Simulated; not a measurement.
# The pair CO···H₂: a pair, distance and slip, part 2 of 2

A grid of calculations on the pair CO···H₂, to see where the energy is lowest and how it rises around there.

RKS wB97X-V/def2-TZVPD. The steps go on from the part before.

## (4) The part CO alone, at the geometry typed

Input file input.yaml:

```yaml
crystal:
  periodic: [false, false, false]
  atoms:
    - { symbol: C, position_ang: [0.091081, 0.136591, -1.488081] }
    - { symbol: O, position_ang: [0.285752, 0.092845, -2.596078] }
basis:
  gaussian: { orbitals: def2-TZVPD }
hamiltonian:
  xc: { name: wB97X-V }
output:
  forces: true
```

Run with:

```bash
$ dft run input.yaml --threads 1 --pin off --max-ram 2560MiB --backend cpu --events-out ev --progress --plain --runs-dir out
```

Log, shortened:

```text
Warning: RAYON_NUM_THREADS=1 ignored (pool sized by the plan → 1); use --threads N
[...]
Functional definition: wB97X-V
[...]
      + integral(e_c_pw_opposite_spin*poly(b97_u_opposite, cos0, cos1)) + vv10(b, c)
358 factors; their error is unknown
99 factors; integrals over basis functions are off by at most 9.4e-5 eV
[...]
mean field -3083.75734212 eV, -113.3259920773 hartree, gradient 4.2e-5 eV, S^2 0.000000; 0 other end points of the search recorded, 0 dependent functions left out
[...]
reference -3083.75734049 eV, -113.3259920172 hartree; 7, 7 occupied and 70, 70 virtual orbitals, 358 factors
Total energy: -3083.75734049 eV, -113.3259920172 hartree
Atom 0 at     0.091081     0.136591    -1.488081 Å, force    -0.003534     0.000794     0.020114 eV/Å
Atom 1 at     0.285752     0.092845    -2.596078 Å, force     0.003534    -0.000794    -0.020114 eV/Å
Dipole moment:     0.003204    -0.000720    -0.018234 e Å
```

Run time: 0.85 s. Hardware: 1 thread of Intel Xeon 6975P-C (Granite Rapids), shared host; peak memory 0.13 GiB.

## (5) Plan of the scan

- separation of H4 and C1 along their line in the relaxed pair: 15 values from 2.671 to 5.271 Å
- sideways slip of C1, O2: 15 values from −1.500 to 1.500 Å

Nothing else is relaxed (both partners rigid). Energies count from the two partners far apart, frozen as in the relaxed pair, each in its own basis (no counterpoise correction). Points are written as (first, second).

Of the runs on the grid, 3 are shown in the steps below; the others differ only in the two coordinates.

## (6) The run at (3.465 Å, 1.500 Å)

Input file input.yaml:

```yaml
crystal:
  periodic: [false, false, false]
  atoms:
    - { symbol: C, position_ang: [-0.869078, 1.285616, -1.786862] }
    - { symbol: O, position_ang: [-0.674406, 1.24187, -2.894859] }
    - { symbol: H, position_ang: [-0.193226, -0.168835, 2.410627] }
    - { symbol: H, position_ang: [-0.183606, -0.060502, 1.673531] }
basis:
  gaussian: { orbitals: def2-TZVPD }
hamiltonian:
  xc: { name: wB97X-V }
output:
  forces: true
```

Run with:

```bash
$ dft run input.yaml --threads 1 --pin off --max-ram 2560MiB --backend cpu --events-out ev --progress --plain --runs-dir out
```

Log, shortened:

```text
Warning: RAYON_NUM_THREADS=1 ignored (pool sized by the plan → 1); use --threads N
[...]
[... 1 set-up line as earlier in the session ...]
[...]
      + integral(e_c_pw_opposite_spin*poly(b97_u_opposite, cos0, cos1)) + vv10(b, c)
460 factors; their error is unknown
171 factors; integrals over basis functions are off by at most 8.7e-5 eV
[...]
mean field -3115.66500186 eV, -114.4985769448 hartree, gradient 5.3e-5 eV, S^2 0.000000; 0 other end points of the search recorded, 0 dependent functions left out
[...]
reference -3115.66499973 eV, -114.4985768666 hartree; 8, 8 occupied and 87, 87 virtual orbitals, 460 factors
Total energy: -3115.66499973 eV, -114.4985768666 hartree
Atom 0 at    -0.869078     1.285616    -1.786862 Å, force     0.003362    -0.006366     0.015514 eV/Å
Atom 1 at    -0.674406     1.241870    -2.894859 Å, force    -0.000867     0.002775    -0.010994 eV/Å
Atom 2 at    -0.193226    -0.168835     2.410627 Å, force     0.003482    -0.001708    -0.014102 eV/Å
Atom 3 at    -0.183606    -0.060502     1.673531 Å, force    -0.005977     0.005300     0.009583 eV/Å
Dipole moment:     0.001327     0.002110    -0.022424 e Å
```

Run time: 1.4 s. Hardware: 1 thread of Intel Xeon 6975P-C (Granite Rapids), shared host; peak memory 0.15 GiB.

Energy on the map's scale: −0.127 kcal/mol.

## (7) Grid point (4.294 Å, 0.000 Å)

Input file input.yaml:

```yaml
crystal:
  periodic: [false, false, false]
  atoms:
    - { symbol: C, position_ang: [0.18735, 0.205666, -2.596127] }
    - { symbol: O, position_ang: [0.382021, 0.16192, -3.704124] }
    - { symbol: H, position_ang: [-0.193226, -0.168835, 2.410627] }
    - { symbol: H, position_ang: [-0.183606, -0.060502, 1.673531] }
basis:
  gaussian: { orbitals: def2-TZVPD }
hamiltonian:
  xc: { name: wB97X-V }
output:
  forces: true
```

Run with:

```bash
$ dft run input.yaml --threads 1 --pin off --max-ram 2560MiB --backend cpu --events-out ev --progress --plain --runs-dir out
```

Log, shortened:

```text
Warning: RAYON_NUM_THREADS=1 ignored (pool sized by the plan → 1); use --threads N
[...]
[... 1 set-up line as earlier in the session ...]
[...]
      + integral(e_c_pw_opposite_spin*poly(b97_u_opposite, cos0, cos1)) + vv10(b, c)
460 factors; their error is unknown
171 factors; integrals over basis functions are off by at most 7.3e-5 eV
[...]
mean field -3115.66386249 eV, -114.4985350737 hartree, gradient 4.9e-5 eV, S^2 0.000000; 0 other end points of the search recorded, 0 dependent functions left out
[...]
reference -3115.66386028 eV, -114.4985349924 hartree; 8, 8 occupied and 87, 87 virtual orbitals, 460 factors
Total energy: -3115.66386028 eV, -114.4985349924 hartree
Atom 0 at     0.187350     0.205666    -2.596127 Å, force    -0.002041    -0.000407     0.016958 eV/Å
Atom 1 at     0.382021     0.161920    -3.704124 Å, force     0.001694     0.000007    -0.012037 eV/Å
Atom 2 at    -0.193226    -0.168835     2.410627 Å, force     0.000020     0.002245    -0.014007 eV/Å
Atom 3 at    -0.183606    -0.060502     1.673531 Å, force     0.000326    -0.001845     0.009086 eV/Å
Dipole moment:     0.003471    -0.000364    -0.022328 e Å
```

It took 1.4 s on 1 thread of Intel Xeon 6975P-C (Granite Rapids), shared host; peak memory 0.15 GiB.

Energy on the map's scale: −0.100 kcal/mol.

## (8) Point (3.121 Å, 0.000 Å)

Input file input.yaml:

```yaml
crystal:
  periodic: [false, false, false]
  atoms:
    - { symbol: C, position_ang: [0.086015, 0.132956, -1.429777] }
    - { symbol: O, position_ang: [0.280687, 0.089211, -2.537773] }
    - { symbol: H, position_ang: [-0.193226, -0.168835, 2.410627] }
    - { symbol: H, position_ang: [-0.183606, -0.060502, 1.673531] }
basis:
  gaussian: { orbitals: def2-TZVPD }
hamiltonian:
  xc: { name: wB97X-V }
output:
  forces: true
```

Run with:

```bash
$ dft run input.yaml --threads 1 --pin off --max-ram 2560MiB --backend cpu --events-out ev --progress --plain --runs-dir out
```

Log, shortened:

```text
Warning: RAYON_NUM_THREADS=1 ignored (pool sized by the plan → 1); use --threads N
[...]
[... 1 set-up line as earlier in the session ...]
[...]
      + integral(e_c_pw_opposite_spin*poly(b97_u_opposite, cos0, cos1)) + vv10(b, c)
460 factors; their error is unknown
171 factors; integrals over basis functions are off by at most 7.3e-5 eV
[...]
mean field -3115.67118110 eV, -114.4988040277 hartree, gradient 5.5e-5 eV, S^2 0.000000; 0 other end points of the search recorded, 0 dependent functions left out
[...]
reference -3115.67117907 eV, -114.4988039529 hartree; 8, 8 occupied and 87, 87 virtual orbitals, 460 factors
Total energy: -3115.67117907 eV, -114.4988039529 hartree
Atom 0 at     0.086015     0.132956    -1.429777 Å, force     0.001237    -0.000535    -0.005457 eV/Å
Atom 1 at     0.280687     0.089211    -2.537773 Å, force    -0.000885     0.000742     0.001680 eV/Å
Atom 2 at    -0.193226    -0.168835     2.410627 Å, force    -0.000810     0.000583     0.002132 eV/Å
Atom 3 at    -0.183606    -0.060502     1.673531 Å, force     0.000457    -0.000791     0.001645 eV/Å
Dipole moment:     0.004027     0.000559    -0.031964 e Å
```

Run time: 1.5 s. Hardware: 1 thread of Intel Xeon 6975P-C (Granite Rapids), shared host; peak memory 0.16 GiB.

Energy on the map's scale: −0.269 kcal/mol.

## (9) Energy over the grid

225 points were computed. Energies in kcal/mol, from the two partners far apart, frozen as in the relaxed pair, each in its own basis (no counterpoise correction):

```tsv
sideways slip of C1, O2 (Å) ↓, separation of H4 and C1 along their line in the relaxed pair (Å) →	2.671	2.736	2.841	2.972	3.121	3.286	3.465	3.656	3.859	4.072	4.294	4.526	4.766	5.015	5.271
1.500	−0.112	−0.132	−0.152	−0.160	−0.157	−0.144	−0.127	−0.107	−0.087	−0.070	−0.056	−0.046	−0.037	−0.030	−0.024
1.286	−0.097	−0.130	−0.163	−0.181	−0.181	−0.169	−0.149	−0.126	−0.102	−0.081	−0.065	−0.052	−0.042	−0.034	−0.027
1.071	−0.070	−0.118	−0.169	−0.199	−0.205	−0.193	−0.171	−0.144	−0.117	−0.093	−0.074	−0.058	−0.047	−0.037	−0.029
0.857	−0.032	−0.098	−0.169	−0.214	−0.226	−0.216	−0.192	−0.162	−0.132	−0.104	−0.082	−0.064	−0.051	−0.040	−0.032
0.643	0.012	−0.073	−0.165	−0.224	−0.244	−0.236	−0.211	−0.178	−0.145	−0.114	−0.089	−0.069	−0.055	−0.043	−0.034
0.429	0.054	−0.047	−0.158	−0.230	−0.258	−0.252	−0.225	−0.191	−0.155	−0.122	−0.095	−0.074	−0.058	−0.045	−0.035
0.214	0.089	−0.025	−0.150	−0.233	−0.266	−0.262	−0.235	−0.200	−0.162	−0.127	−0.099	−0.077	−0.060	−0.047	−0.036
0.000	0.107	−0.013	−0.145	−0.233	−0.269	−0.266	−0.240	−0.203	−0.165	−0.130	−0.100	−0.078	−0.061	−0.047	−0.037
−0.214	0.107	−0.012	−0.143	−0.231	−0.267	−0.264	−0.238	−0.202	−0.164	−0.129	−0.100	−0.077	−0.060	−0.047	−0.037
−0.429	0.087	−0.024	−0.145	−0.226	−0.259	−0.255	−0.229	−0.195	−0.159	−0.125	−0.097	−0.075	−0.059	−0.046	−0.036
−0.643	0.053	−0.044	−0.150	−0.219	−0.246	−0.241	−0.216	−0.184	−0.150	−0.118	−0.092	−0.072	−0.056	−0.044	−0.035
−0.857	0.011	−0.068	−0.154	−0.210	−0.229	−0.222	−0.199	−0.169	−0.137	−0.109	−0.085	−0.067	−0.053	−0.042	−0.033
−1.071	−0.030	−0.091	−0.156	−0.197	−0.209	−0.200	−0.179	−0.151	−0.123	−0.098	−0.077	−0.061	−0.049	−0.039	−0.031
−1.286	−0.065	−0.108	−0.154	−0.181	−0.186	−0.176	−0.157	−0.133	−0.108	−0.086	−0.069	−0.055	−0.044	−0.035	−0.028
−1.500	−0.089	−0.117	−0.146	−0.162	−0.163	−0.152	−0.134	−0.114	−0.093	−0.075	−0.060	−0.049	−0.040	−0.032	−0.025
```

On the same grid, largest force on an atom (eV/Å):

```csv
"sideways slip of C1, O2 (Å) ↓, separation of H4 and C1 along their line in the relaxed pair (Å) →",2.671,2.736,2.841,2.972,3.121,3.286,3.465,3.656,3.859,4.072,4.294,4.526,4.766,5.015,5.271
1.500,0.028,0.025,0.021,0.018,0.015,0.016,0.017,0.018,0.018,0.018,0.018,0.018,0.019,0.019,0.020
1.286,0.033,0.028,0.022,0.018,0.015,0.015,0.017,0.017,0.018,0.017,0.018,0.018,0.018,0.019,0.020
1.071,0.039,0.032,0.024,0.018,0.014,0.014,0.016,0.017,0.017,0.017,0.017,0.017,0.018,0.019,0.019
0.857,0.051,0.038,0.024,0.017,0.012,0.013,0.015,0.016,0.017,0.017,0.017,0.017,0.018,0.019,0.019
0.643,0.068,0.051,0.031,0.015,0.010,0.011,0.014,0.016,0.017,0.017,0.017,0.017,0.018,0.018,0.019
0.429,0.083,0.063,0.038,0.018,0.007,0.009,0.013,0.015,0.016,0.017,0.017,0.017,0.018,0.018,0.019
0.214,0.094,0.072,0.044,0.021,0.006,0.007,0.012,0.014,0.016,0.017,0.017,0.017,0.018,0.018,0.019
0.000,0.099,0.076,0.047,0.023,0.006,0.005,0.011,0.014,0.016,0.017,0.017,0.017,0.018,0.018,0.019
−0.214,0.098,0.074,0.046,0.022,0.005,0.005,0.011,0.014,0.016,0.017,0.017,0.017,0.018,0.018,0.019
−0.429,0.089,0.068,0.042,0.020,0.009,0.008,0.012,0.015,0.016,0.017,0.017,0.017,0.018,0.018,0.019
−0.643,0.076,0.058,0.035,0.017,0.012,0.010,0.013,0.016,0.017,0.018,0.018,0.018,0.018,0.018,0.019
−0.857,0.060,0.045,0.028,0.019,0.015,0.012,0.015,0.017,0.018,0.018,0.018,0.018,0.018,0.018,0.019
−1.071,0.044,0.036,0.027,0.020,0.016,0.014,0.016,0.018,0.018,0.018,0.018,0.018,0.018,0.019,0.019
−1.286,0.038,0.032,0.026,0.021,0.017,0.016,0.017,0.018,0.019,0.018,0.018,0.018,0.018,0.019,0.020
−1.500,0.033,0.029,0.024,0.021,0.018,0.017,0.018,0.019,0.019,0.018,0.018,0.018,0.019,0.019,0.020
```

## (10) Summary of results

This closing draws on all 2 parts.

| quantity | value |
| --- | --- |
| lowest point | (3.121 Å, 0.000 Å), −0.269 kcal/mol |
| highest computed point | (2.671 Å, 0.000 Å), 0.377 kcal/mol above the lowest |
| largest force on an atom (eV/Å) | 0.005 at (3.286 Å, 0.000 Å) to 0.099 at (2.671 Å, 0.000 Å); 0.006 at the lowest point |
| time for the whole task | 6.2 min on 1 thread, shared host |

What this shows: The lowest computed point is at (3.121 Å, 0.000 Å), −0.269 kcal/mol from the two partners far apart, frozen as in the relaxed pair, each in its own basis (no counterpoise correction). The grid shows no other well, apart from its symmetry copies. The highest computed point, (2.671 Å, 0.000 Å), lies 0.377 kcal/mol above the lowest. Round the minimum the two coordinates are nearly uncoupled. No counterpoise correction was made, so wells between separate parts tend to come out somewhat too deep.
